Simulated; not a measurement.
# LiAl4O: what a guessed cell relaxes into, part 3 of 4

The task: take a trial cell of LiAl4O to zero force and stress.

DFT PBE, scalar-relativistic, plane waves, PAW. Earlier steps stand in the parts before.

## (5) Coarse relaxation, continued

The end of the coarse run is made exact in the group found at a tolerance of 0.06 Å and reduced to its primitive cell.

Contents of input.yaml:

```yaml
crystal:
  lattice:
    - [7.4836383262, 0.0, 0.0]
    - [0.0, 7.4836383262, 0.0]
    - [0.0, 0.0, 3.1553366117]
  atoms:
    - { symbol: Li, position: [0.5, 0.5, 0.0] }
    - { symbol: Al, position: [0.1797388587, 0.5, 0.0] }
    - { symbol: Al, position: [0.8202611413, 0.5, 0.0] }
    - { symbol: Al, position: [0.5, 0.1797388587, 0.0] }
    - { symbol: Al, position: [0.5, 0.8202611413, 0.0] }
    - { symbol: O, position: [0.5, 0.5, 0.5] }
basis:
  ecutwfc: 420
kpoints:
  mp_grid: { grid: [2, 2, 6] }
hamiltonian:
  xc: pbe
scf:
  occupations: { method: gaussian, width: 0.1 }
  lower_state_search: "off"
output:
  forces: true
  stress: true
  eigenvalues: true
relax:
  adjacent_minimum: "off"
  f_tol: 0.04
  max_steps: 70
  cell: { stress_tol: 0.4 }
```

On the command line:

```
$ dft run input.yaml --threads 1 --pin off --max-ram 2560MiB --backend cpu --events-out ev --progress --plain --runs-dir out
```

Output:

```text
Warning: RAYON_NUM_THREADS=1 ignored (pool sized by the plan → 1); use --threads N
Engine: dft, x86_64-unknown-linux-gnu
Pseudopotentials: kind: paw
Pseudopotential: Li, paw, valence charge 3, recommended cutoff 420 eV (normal), Li.paw
Pseudopotential: Al, paw, valence charge 3, recommended cutoff 420 eV (normal), Al.paw
Pseudopotential: O, paw, valence charge 6, recommended cutoff 420 eV (normal), O.paw
Functional definition: PBE
  parameter kappa = 0.804
  parameter beta = 0.06672455060314922
  exchange = pbe_x(kappa = kappa, mu = beta*pi^2/3)
  correlation = pbe_c(beta = beta)
Crystal: 6 atoms, lattice volume = 176.714 Å³
Basis set: ecut = 420 eV, 3475 PW (Γ), exchange–correlation on 108×108×48 points (8 copies of the dense FFT grid, shifted against one another)
Bands: 17, of which v1, the nominal top of the filled ones, is band 11 counted from 1 (10 counted from 0)
Symmetry: 16 space group operations
Space group: P4/mmm (ITA 123), of the structure as read, at distance tolerance 5.6e-5 Å
k-points: 12 of 24
Non-local potential: Li, projectors of the file, l = 0: 3, l = 1: 2, l = 2: 1
Non-local potential: Al, projectors of the file, l = 0: 2, l = 1: 2, l = 2: 1
Non-local potential: O, projectors of the file, l = 0: 2, l = 1: 2, l = 2: 1
PAW form: soft (Blöchl's): semilocal exchange-correlation on the pseudo side does not see the compensation charge
PAW one-centre angular grid: Li, 110 points (default); XC on 64 Gauss nodes
PAW one-centre angular grid: Al, 110 points (default); XC on 64 Gauss nodes
PAW one-centre angular grid: O, 110 points (default); XC on 64 Gauss nodes
Initial density: superposition of atomic densities (neutral atoms: chi_scale 0, normalization atom), corrected by the library's trained network
Initial wavefunctions: pseudopotential atomic-orbital guess
Functional: x = pbe(κ = 0.804, μ = 0.2195149727645171), c = pbe(β = 0.06672455060314922)
SCF iter   1: F=—  HF=-2916.126554 eV  |F-HF|=—  |Δ(HF+E_count)|=         —  Δρ=6.32e-3  dr2=1.70e-1  ethr=1.77e-3  ⟨swp⟩=6.9  Hψ=1249  notcnv=0
preconditioner: auto → LDOS  [metal: Δε(μ)=0.072 eV  Ē_g=5.251 eV  σ=0.100 eV  W_gap=0.38  n_scr=20 (ndim 8)  ℏωp=11.5 eV  f_vac=0.138  D(μ)=4.43/eV (n_scr^D=22)  β→1.0]
SCF iter   2: F=—  HF=-2916.129411 eV  |F-HF|=—  |Δ(HF+E_count)|=   2.86e-3  Δρ=1.16e-2  dr2=2.99e-1  ethr=8.07e-4  ⟨swp⟩=2.7  Hψ=466  notcnv=0  defer=15
SCF iter   3: F=—  HF=-2916.095340 eV  |F-HF|=—  |Δ(HF+E_count)|=   3.41e-2  Δρ=1.34e-3  dr2=2.78e-3  ethr=8.07e-4  ⟨swp⟩=2.0  Hψ=306  notcnv=0  defer=15
SCF iter   4: F=—  HF=-2916.096678 eV  |F-HF|=—  |Δ(HF+E_count)|=   1.34e-3  Δρ=4.31e-4  dr2=4.66e-4  ethr=1.32e-5  ⟨swp⟩=2.4  Hψ=386  notcnv=0  defer=11
SCF iter   5: F=—  HF=-2916.096713 eV  |F-HF|=—  |Δ(HF+E_count)|=   3.55e-5  Δρ=1.06e-4  dr2=2.40e-5  ethr=2.22e-6  ⟨swp⟩=2.5  Hψ=306  notcnv=0  defer=11
SCF iter   6: F=—  HF=-2916.096599 eV  |F-HF|=—  |Δ(HF+E_count)|=   1.14e-4  Δρ=2.62e-5  dr2=1.08e-6  ethr=1.14e-7  ⟨swp⟩=2.9  Hψ=331  notcnv=0  defer=9
SCF iter   7: F=-2916.096600 eV  HF=-2916.096600 eV  |F-HF|=1.35e-8  |Δ(HF+E_count)|=   6.15e-7  Δρ=5.23e-6  dr2=4.47e-8  ethr=4.76e-10  ⟨swp⟩=10.0  Hψ=1059  notcnv=0
SCF 1 converged in 7 iterations: F = -2916.096600 eV  dr2 = 4.47e-8
relax step   1: F+E_penalty+E_count = -2916.09659968 eV  Δ(F+E_penalty+E_count) = +0.000e0 eV  max|allowed force component| = 1.328e-1 eV/Å  Δτ_max = 0.0000 Å  P = +0.162 GPa  Ω = 176.714 Å³  (7 SCF iters, dr2 threshold 1.00e-7 eV, accepted)
Crystal: 6 atoms, lattice volume = 177.572 Å³
Basis set: ecut = 420 eV, 3499 PW (Γ), exchange–correlation on 108×108×48 points (8 copies of the dense FFT grid, shifted against one another)
Initial density: handed on by an earlier stage of this run
Initial wavefunctions: those handed on with the density
iter 1 solved again at ethr=1.62e-5 eV; its pass at ethr=3.10e-3 eV (dr2=3.39e-3 eV) is discarded
SCF iter   1: F=—  HF=-2916.102721 eV  |F-HF|=—  |Δ(HF+E_count)|=         —  Δρ=9.01e-4  dr2=3.53e-3  ethr=1.62e-5  ⟨swp⟩=1.6  Hψ=1228  notcnv=0
preconditioner: auto → LDOS  [metal: Δε(μ)=0.069 eV  Ē_g=5.196 eV  σ=0.100 eV  W_gap=0.37  n_scr=20 (ndim 8)  ℏωp=11.5 eV  f_vac=0.131  D(μ)=4.78/eV (n_scr^D=30)  β→1.0]
SCF iter   2: F=—  HF=-2916.101481 eV  |F-HF|=—  |Δ(HF+E_count)|=   1.24e-3  Δρ=6.30e-4  dr2=5.75e-4  ethr=1.62e-5  ⟨swp⟩=2.1  Hψ=308  notcnv=0
SCF iter   3: F=—  HF=-2916.101668 eV  |F-HF|=—  |Δ(HF+E_count)|=   1.87e-4  Δρ=2.87e-4  dr2=1.38e-4  ethr=2.74e-6  ⟨swp⟩=2.1  Hψ=325  notcnv=0
SCF iter   4: F=—  HF=-2916.101677 eV  |F-HF|=—  |Δ(HF+E_count)|=   9.16e-6  Δρ=8.65e-5  dr2=2.93e-5  ethr=6.58e-7  ⟨swp⟩=2.2  Hψ=274  notcnv=0
SCF iter   5: F=—  HF=-2916.101678 eV  |F-HF|=—  |Δ(HF+E_count)|=   4.87e-7  Δρ=2.98e-5  dr2=2.92e-6  ethr=1.39e-7  ⟨swp⟩=1.5  Hψ=224  notcnv=0
SCF iter   6: F=-2916.101678 eV  HF=-2916.101678 eV  |F-HF|=1.00e-8  |Δ(HF+E_count)|=   4.02e-7  Δρ=5.85e-6  dr2=1.07e-7  ethr=2.86e-9  ⟨swp⟩=6.3  Hψ=934  notcnv=0
SCF 2 converged in 6 iterations: F = -2916.101678 eV  dr2 = 1.07e-7
relax step   2: F+E_penalty+E_count = -2916.10167817 eV  Δ(F+E_penalty+E_count) = -5.078e-3 eV  max|allowed force component| = 2.166e-2 eV/Å  Δτ_max = 0.0158 Å  P = -0.006 GPa  Ω = 177.572 Å³  energy of the carried Pulay correction = -4.288e-4 eV  (6 SCF iters, dr2 threshold 6.00e-7 eV, accepted)
Initial wavefunctions: pseudopotential atomic-orbital guess (no wavefunctions were taken with the density)
iter 1 solved again at ethr=1.21e-7 eV; its pass at ethr=3.10e-3 eV (dr2=2.55e-5 eV) is discarded
SCF iter   1: F=—  HF=-2916.102279 eV  |F-HF|=—  |Δ(HF+E_count)|=         —  Δρ=3.77e-5  dr2=4.87e-7  ethr=1.21e-7  ⟨swp⟩=3.8  Hψ=1868  notcnv=0
preconditioner: auto → LDOS  [metal: Δε(μ)=0.082 eV  Ē_g=5.197 eV  σ=0.100 eV  W_gap=0.44  n_scr=20 (ndim 8)  ℏωp=11.5 eV  f_vac=0.131  D(μ)=4.77/eV (n_scr^D=30)  β→1.0]
SCF iter   2: F=—  HF=-2916.102467 eV  |F-HF|=—  |Δ(HF+E_count)|=   1.88e-4  Δρ=2.15e-5  dr2=7.91e-7  ethr=2.32e-9  ⟨swp⟩=2.2  Hψ=338  notcnv=0
SCF iter   3: F=—  HF=-2916.102467 eV  |F-HF|=—  |Δ(HF+E_count)|=   2.63e-8  Δρ=5.35e-6  dr2=6.40e-8  ethr=2.32e-9  ⟨swp⟩=2.0  Hψ=308  notcnv=0
SCF iter   4: F=—  HF=-2916.102467 eV  |F-HF|=—  |Δ(HF+E_count)|=   2.12e-8  Δρ=1.40e-6  dr2=5.13e-9  ethr=3.05e-10  ⟨swp⟩=2.2  Hψ=265  notcnv=0
SCF iter   5: F=-2916.102467 eV  HF=-2916.102467 eV  |F-HF|=5.51e-10  |Δ(HF+E_count)|=   6.15e-9  Δρ=4.19e-7  dr2=3.11e-10  ethr=1.83e-11  ⟨swp⟩=5.8  Hψ=800  notcnv=0
SCF 3 converged in 5 iterations: F = -2916.102467 eV  dr2 = 3.11e-10
relax step   3: F+E_penalty+E_count = -2916.10246653 eV  Δ(F+E_penalty+E_count) = -7.884e-4 eV  max|allowed force component| = 2.155e-2 eV/Å  Δτ_max = 0.0000 Å  P = -0.002 GPa  Ω = 177.572 Å³  stress off target by 1.37e-1 GPa  SCF on the basis re-selected at this cell (its energy is not comparable with the rows above)  (5 SCF iters)
basis re-selected at this cell: Δ(F+E_penalty+E_count) = -7.884e-4 eV, ΔP = +0.005 GPa vs the last step (what re-selecting the basis moved, of the pressure what is left beyond the Pulay correction that the steps carried, after the strain that the cell walked since its last selection, with what the two solves' SCF thresholds leave and, on support functions, any second-order correction that the steps lacked; it is no measure of the basis error at this ecutwfc). This SCF's stress stands 1.37e-1 GPa from its target on what of the cell is left free (relax.cell.stress_tol is 4.00e-1 GPa) and its largest allowed force component is 2.15e-2 eV/Å (relax.f_tol is 4.00e-2 eV/Å): within both
SCF converged after 5 iterations
Free energy (F): -2916.102467 eV
Harris-Foulkes:  -2916.102467 eV  (|F-HF|=5.51e-10)
Internal energy: -2916.078606 eV  (E = F + TS)
E sigma→0 (E₀):  -2916.090536 eV
Entropy (-TS):   -0.023861 eV (-3.977 meV/atom)
Fermi energy:    1.389540 eV
--- Per-component energies (eV) ---
  E_band       = -148.626741
  E_kinetic    = 270.990381
  E_local      = -1406.474030  (includes V_loc(G=0)·N_el)
  E_nonlocal   = 60.900861
  E_hartree    = 598.774601
  E_xc         = -233.288273
  E_vxc        = -210.014326  (∫ρ·V_xc dr)
  E_paw        = -2047.025270  (= ΣΔE_a)
  E_vpaw       = -61.580673  (= ΣTr[D̂ρ^β])
  E_aug_tail   = 0.002335  (compensation charges beyond the density's cutoff)
  E_ewald      = -159.959211
  E_smearing   = -0.023861  (= −TS)
  E_closure    = -0.000000  (closes the sum)
  Σ components = -2916.102467   (vs F -2916.102467, Δ=0.00e0)
--- Forces (eV/Å), atoms counted from 1 ---
  atom   1  Li     0.00000000     0.00000000     0.00000000
  atom   2  Al     0.02154697    -0.00000000     0.00000000
  atom   3  Al    -0.02154697     0.00000000    -0.00000000
  atom   4  Al     0.00000000     0.02154697     0.00000000
  atom   5  Al    -0.00000000    -0.02154697    -0.00000000
  atom   6  O     -0.00000000    -0.00000000     0.00000000
  max |Σ_I F_I| component: 1.39e-17 eV/Å
--- Stress (GPa, compression-positive) ---
       -0.070896       0.000000       0.000000
        0.000000      -0.070896       0.000000
        0.000000       0.000000       0.136541
  P = ⅓ Tr σ = -0.0018 GPa (-0.018 kbar)
--- Band table (eV; the first three rows and the last of 12) ---
  k-point 0: bands = ["-42.7814", "-15.7082", "-5.3199", "-4.4149", "-4.3123", "-4.3123", "-2.3855", "0.0426", "0.0426", "0.2225", "0.9942", "1.5816", "1.5816", "3.4690", "4.5747", "6.1752", "6.1752"]
  k-point 1: bands = ["-42.7775", "-15.8152", "-5.0026", "-4.0291", "-3.9562", "-3.9562", "-2.2382", "0.1593", "0.1593", "0.7305", "1.3523", "1.9477", "1.9477", "3.6746", "4.6430", "4.9919", "5.2979"]
  k-point 2: bands = ["-42.7697", "-16.0222", "-4.1323", "-2.9459", "-2.9459", "-2.9169", "-1.8372", "0.1133", "0.1133", "1.3545", "2.0799", "2.0980", "2.3514", "2.9482", "2.9482", "3.4820", "3.4820"]
  k-point 11: bands = ["-42.7658", "-16.1222", "-2.9016", "-2.4068", "-2.4068", "-2.0493", "-2.0493", "0.6170", "0.6170", "0.7489", "1.1173", "1.7738", "1.7738", "2.0852", "2.2329", "2.6437", "4.8298"]
--- Relaxed structure (2 steps of the walk, 2 accepted, 1 SCFs on fresh bases) ---
  F+E_penalty+E_count = -2916.10246653 eV   max|allowed force component| = 2.155e-2 eV/Å   (the final SCF, on the basis selected at the relaxed cell)
  cell:  # Å, volume = 177.5715 Å³
    - [7.492801703653144, 0.0, 8.026253493037856e-35]
    - [-1.284200558886057e-34, 7.492801703653144, 1.6052506986075712e-35]
    - [3.384120182920039e-35, 6.768240365840078e-36, 3.1628955872618376]
  atoms:
    - { symbol: Li, position: [0.5, 0.5, 5.277176846712648e-35] }
    - { symbol: Al, position: [0.18185490773898563, 0.5, -2.600440156994546e-34] }
    - { symbol: Al, position: [0.8181450922610143, 0.5, -2.409698825185655e-34] }
    - { symbol: Al, position: [0.5, 0.18185490773898563, 1.977351806418836e-34] }
    - { symbol: Al, position: [0.5, 0.8181450922610143, 1.9773518064188356e-34] }
    - { symbol: O, position: [0.5, 0.5, 0.5] }
```

Run time: 7.1 s. Hardware: 1 thread of Intel Xeon Platinum 8488C (Sapphire Rapids), shared host; peak memory 0.45 GiB.

Relaxation path:

```csv
step,E - E(step 1) (eV/cell),largest force component (eV/Å),pressure (GPa),volume (Å³)
1,0.0000,0.1328,0.16,176.71
2,-0.0051,0.0217,-0.01,177.57
3,-0.0059,0.0215,0.00,177.57
```

Step 1 is the start. Step 3 repeats the geometry before it on a plane-wave basis chosen anew for that cell, so its energy need not be comparable with the rows above.

|  | before | after | change |
| --- | --- | --- | --- |
| a (Å) | 7.484 | 7.493 | +0.1 % |
| b (Å) | 7.484 | 7.493 | +0.1 % |
| c (Å) | 3.155 | 3.163 | +0.2 % |
| volume (Å³/atom) | 29.45 | 29.60 | +0.5 % |
| shortest distance (Å) | 1.578 | 1.581 | +0.2 % |
| space group (0.01 Å) | P4/mmm | P4/mmm | same |

Forces and stress were held to the start's 16 operations: a distortion of lower symmetry was not tested.

## (6) Spin check on a coarse mesh

Contents of input.yaml:

```yaml
crystal:
  lattice:
    - [7.4928017037, 0.0, 0.0]
    - [0.0, 7.4928017037, 0.0]
    - [0.0, 0.0, 3.1628955873]
  atoms:
    - { symbol: Li, position: [0.5, 0.5, 0.0] }
    - { symbol: Al, position: [0.1818549077, 0.5, 0.0] }
    - { symbol: Al, position: [0.8181450923, 0.5, 0.0] }
    - { symbol: Al, position: [0.5, 0.1818549077, 0.0] }
    - { symbol: Al, position: [0.5, 0.8181450923, 0.0] }
    - { symbol: O, position: [0.5, 0.5, 0.5], spin: 1.0 }
basis:
  ecutwfc: 420
kpoints:
  mp_grid: { grid: [2, 2, 6] }
hamiltonian:
  xc: pbe
scf:
  occupations: { method: gaussian, width: 0.1 }
  lower_state_search: "off"
output:
  forces: true
  stress: true
  eigenvalues: true
  populations: true
magnetization:
  spin_polarized: true
```

On the command line:

```
$ dft run input.yaml --threads 1 --pin off --max-ram 2560MiB --backend cpu --events-out ev --progress --plain --runs-dir out
```

Output, shortened:

```text
[...]
SCF converged after 18 iterations
Magnetization: 0.0001 μB (10.5000 up, 10.5000 down)
Absolute magnetization: 0.0001 μB (∫|ρ↑−ρ↓|, with the PAW one-centre terms)
Spin contamination: 0.0000 ħ² per cell (⟨S²⟩ above its minimum at these occupations)
[...]
--- Löwdin populations: 6 sites ---
  site symbol       q [e]    m [muB]
     0     Li      2.3124     0.0000
     1     Al      2.8861     0.0000
     2     Al      2.8861     0.0000
     3     Al      2.8861     0.0000
     4     Al      2.8861     0.0000
     5      O      6.9149    -0.0000
  spilling = 0.010882 (of n_electrons = 21.000000)
```

Wall time 7.8 s (1 thread of Intel Xeon Platinum 8488C (Sapphire Rapids), shared host); peak memory 0.46 GiB.

Site by site:

```tsv
atom	Löwdin electrons
Li1	2.31
Al2	2.89
Al3	2.89
Al4	2.89
Al5	2.89
O6	6.91
```

The Löwdin counts miss 0.23 of the 21 electrons, which the atomic orbitals do not span, so they are no charges.

The same cell is solved with trial moments on O. The largest site moment that stays is 0.00 μB and the cell's total 0.00 μB. The workflow keeps spin only above 0.25 μB on a site, so the next run goes without spin.

(Part 3 of 4 ends here.)
